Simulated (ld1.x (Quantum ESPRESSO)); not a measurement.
# A TM potential for Ac, from input to tests

Aim: build the potential from the settings below, then test how well it stands in for the atom: other configurations, scattering, ghost states and the plane-wave cutoff that it needs.

The numbers are computed with ld1.x (Quantum ESPRESSO) 7.5 (LDA (PW92), scalar-relativistic, spin-unpolarised reference atom).

**1. The design**

Typed settings, in words:

```json
{
  "element": "actinium (Ac, Z = 89)",
  "type": "norm-conserving Troullier–Martins (Kleinman–Bylander form)",
  "frozen core": "[Rn]",
  "valence charge": "3",
  "reference configuration": "6d2 7s1 7p0",
  "partial waves": "7s (bound): rc 3.40 bohr; 7p (bound, empty): rc 4.00 bohr; 5f channel at 0.1 Ry: rc 4.00 bohr; 6d (bound): rc 2.80 bohr",
  "local potential": "the d channel",
  "core correction": "not asked for"
}
```

An earlier all-electron run gives the scale for the radii.

All-electron outer shells of the reference configuration (LDA (PW92), scalar-relativistic, ld1.x):

| shell | level (eV) | outermost node (bohr) | outermost maximum (bohr) |
| --- | --- | --- | --- |
| 6s | -40.03 | 0.83 | 1.45 |
| 6p | -19.53 | 0.95 | 1.75 |
| 7s | -3.81 | 1.90 | 3.76 |
| 6d | -1.97 | 1.17 | 2.72 |
| 7p | -1.14 | 2.41 | 5.40 |

**2. Generating the potential**

Ac.in reads:

```
 &input
   title='Ac', zed=89., rel=1, dft='PW', iswitch=3,
   config='[Rn] 5f-2 6d2 7s1 7p0',
   nld=4, rlderiv=4.35, eminld=-2.0, emaxld=5.0, deld=0.02
 /
 &inputp
   pseudotype=2, tm=.true., lloc=2,
   nlcc=.false.,
   file_pseudopw='Ac.UPF', file_wfcaegen='ae.wfc', file_wfcncgen='nc.wfc', file_beta='beta', file_chi='chi'
 /
4
7S  1  0   1.00   0.00  3.40  3.40  0.0
7P  2  1   0.00   0.00  4.00  4.00  0.0
5F  4  3  -2.00   0.10  4.00  4.00  0.0
6D  3  2   2.00   0.00  2.80  2.80  0.0
 &test
   configts(1)='6d2 7s1 7p0'
 /
```

The run is started by

```sh
ld1.x < Ac.in > Ac.out
```

The output, Ac.out (without the banner and most projector matrices):

```text
     Program LD1 v.7.5
     --------------------------- All-electron run ----------------------------

     Ac
     scalar relativistic calculation

     atomic number is 89.00
     dft =PW   lsd =0 sic =0 latt =0  beta=0.20 tr2=1.0E-14
     Exchange-correlation= PW
                           (   1   4   0   0   0   0   0)
     mesh =1289 r(mesh) = 100.62127 a.u. xmin = -7.00 dx = 0.01250
     1 Ry =  13.60569312 eV, c = 137.03599908

     n l     nl                  e(Ry)          e(Ha)          e(eV)
     1 0     1S 1( 2.00)     -7867.5312     -3933.7656   -107043.2152
     2 0     2S 1( 2.00)     -1452.4460      -726.2230    -19761.5341
     2 1     2P 1( 6.00)     -1219.5821      -609.7910    -16593.2597
     3 0     3S 1( 2.00)      -362.1219      -181.0610     -4926.9198
     3 1     3P 1( 6.00)      -296.9492      -148.4746     -4040.1999
     4 0     4S 1( 2.00)       -89.8680       -44.9340     -1222.7170
     4 1     4P 1( 6.00)       -68.5579       -34.2790      -932.7779
     3 2     3D 1(10.00)      -237.5719      -118.7859     -3232.3298
     5 0     5S 1( 2.00)       -19.2617        -9.6309      -262.0690
     5 1     5P 1( 6.00)       -12.8110        -6.4055      -174.3026
     4 2     4D 1(10.00)       -46.1709       -23.0855      -628.1872
     6 0     6S 1( 2.00)        -2.9424        -1.4712       -40.0341
     5 2     5D 1(10.00)        -5.8339        -2.9169       -79.3736
     4 3     4F 1(14.00)       -22.0681       -11.0340      -300.2513
     6 1     6P 1( 6.00)        -1.4355        -0.7177       -19.5304
     6 2     6D 1( 2.00)        -0.1450        -0.0725        -1.9724
     7 0     7S 1( 1.00)        -0.2801        -0.1401        -3.8113
     7 1     7P 1( 0.00)        -0.0841        -0.0420        -1.1441

     final scf error:  6.7E-15 reached in  25 iterations

     Etot =  -51381.486399 Ry,  -25690.743200 Ha, -699080.736154 eV

     Ekin =   59686.151829 Ry,   29843.075914 Ha,  812071.465477 eV
     Encl = -129479.025725 Ry,  -64739.512863 Ha,-1761651.889881 eV
     Eh   =   19275.118801 Ry,    9637.559401 Ha,  262251.351316 eV
     Exc  =    -863.731304 Ry,    -431.865652 Ha,  -11751.663066 eV

     normalization and overlap integrals

     s(1S/1S) =  1.000000  <r> =   0.0143  <r2> =    0.0003  r(max) =   0.0086
     s(2S/2S) =  1.000000  <r> =   0.0602  <r2> =    0.0043  r(max) =   0.0510
     s(2P/2P) =  1.000000  <r> =   0.0556  <r2> =    0.0038  r(max) =   0.0428
     s(3S/3S) =  1.000000  <r> =   0.1553  <r2> =    0.0276  r(max) =   0.1439
     s(3P/3P) =  1.000000  <r> =   0.1588  <r2> =    0.0293  r(max) =   0.1457
     s(4S/4S) =  1.000000  <r> =   0.3378  <r2> =    0.1288  r(max) =   0.3203
     s(4P/4P) =  1.000000  <r> =   0.3628  <r2> =    0.1494  r(max) =   0.3409
     s(3D/3D) =  1.000000  <r> =   0.1443  <r2> =    0.0243  r(max) =   0.1193
     s(5S/5S) =  1.000000  <r> =   0.7135  <r2> =    0.5691  r(max) =   0.6696
     s(5P/5P) =  1.000000  <r> =   0.8046  <r2> =    0.7267  r(max) =   0.7493
     s(4D/4D) =  1.000000  <r> =   0.3776  <r2> =    0.1641  r(max) =   0.3452
     s(6S/6S) =  1.000000  <r> =   1.5982  <r2> =    2.8553  r(max) =   1.4533
     s(5D/5D) =  1.000000  <r> =   0.9611  <r2> =    1.0507  r(max) =   0.8597
     s(4F/4F) =  1.000000  <r> =   0.3788  <r2> =    0.1688  r(max) =   0.3009
     s(6P/6P) =  1.000000  <r> =   1.9830  <r2> =    4.4346  r(max) =   1.7531
     s(6D/6D) =  1.000000  <r> =   3.6948  <r2> =   16.4342  r(max) =   2.7152
     s(7S/7S) =  1.000000  <r> =   4.3955  <r2> =   21.8435  r(max) =   3.7579
     s(7P/7P) =  1.000000  <r> =   6.4693  <r2> =   47.8338  r(max) =   5.3998

     ------------------------ End of All-electron run ------------------------

     --------------------- Generating NC pseudopotential ---------------------

      Generating local pot.: lloc=2, matching radius rcloc =   2.8000

      Wfc   7S  rcut= 3.358  Using Troullier-Martins method

      Wfc   7P  rcut= 4.000  Using Troullier-Martins method

      Wfc   5F  rcut= 4.000  Using Troullier-Martins method

     ------------------- End of pseudopotential generation -------------------

     [... the all-electron block is printed once more ...]


     Computing logarithmic derivative in   4.33895
     Computing logarithmic derivative in   4.33895
     Computing the partial wave expansion
     R is outside the sphere for l=    0 j= 0.00
     R is outside the sphere for l=    1 j= 0.00
       no projector for channel:   2
     R is outside the sphere for l=    3 j= 0.00

     ---------------------- Testing the pseudopotential ----------------------

     Ac
     scalar relativistic calculation

     atomic number is 89.00   valence charge is  3.00
     dft =PW   lsd =0 sic =0 latt =0  beta=0.20 tr2=1.0E-14
     mesh =1289 r(mesh) = 100.62127 xmin = -7.00 dx = 0.01250

     n l     nl             e AE (Ry)        e PS (Ry)    De AE-PS (Ry)
     3 2     6D   1( 2.00)       -0.14497       -0.14497       -0.00000
     1 0     7S   1( 1.00)       -0.28013       -0.28013        0.00000
     2 1     7P   1( 0.00)       -0.08409       -0.08409       -0.00000

     eps = 1.1E-15  iter = 17

     Etot =  -51381.486399 Ry,  -25690.743200 Ha, -699080.736154 eV
     Etotps =    -2.378802 Ry,      -1.189401 Ha,     -32.365257 eV

     Ekin =       2.053078 Ry,       1.026539 Ha,      27.933545 eV
     Encl =      -5.864386 Ry,      -2.932193 Ha,     -79.789034 eV
     Ehrt =       2.070048 Ry,       1.035024 Ha,      28.164437 eV
     Ecxc =      -0.871354 Ry,      -0.435677 Ha,     -11.855375 eV
     Epseu=       0.233812 Ry,       0.116906 Ha,       3.181170 eV

     ---------------------- End of pseudopotential test ----------------------
```

It took 3 s on 1 thread of Neoverse-V2, shared host. This counts the later configuration tests of the new file too.

All-electron and pseudo partial waves u(r) = r·R(r), from the program's wave files:

| r (bohr) | 7s AE | 7s PS |
| --- | --- | --- |
| 0.200 | -0.0592 | 0.0134 |
| 0.400 | 0.0349 | 0.0273 |
| 0.600 | 0.1665 | 0.0421 |
| 0.800 | 0.0126 | 0.0584 |
| 1.000 | -0.1714 | 0.0768 |
| 1.200 | -0.2612 | 0.0978 |
| 1.400 | -0.2512 | 0.1224 |
| 1.600 | -0.1737 | 0.1515 |
| 1.800 | -0.0622 | 0.1859 |
| 2.000 | 0.0589 | 0.2265 |
| 2.200 | 0.1743 | 0.2734 |
| 2.400 | 0.2760 | 0.3254 |
| 2.600 | 0.3606 | 0.3800 |
| 2.800 | 0.4275 | 0.4328 |
| 3.000 | 0.4778 | 0.4785 |
| 3.200 | 0.5131 | 0.5131 |
| 3.400 | 0.5356 | 0.5356 |
| 3.600 | 0.5472 | 0.5472 |
| 3.800 | 0.5499 | 0.5499 |
| 4.000 | 0.5454 | 0.5454 |
| 4.200 | 0.5350 | 0.5350 |
| 4.400 | 0.5201 | 0.5201 |
| 4.600 | 0.5019 | 0.5019 |
| 4.800 | 0.4811 | 0.4811 |
| 5.000 | 0.4586 | 0.4586 |
| 5.200 | 0.4350 | 0.4350 |

(Continued in part 2 of 2.)
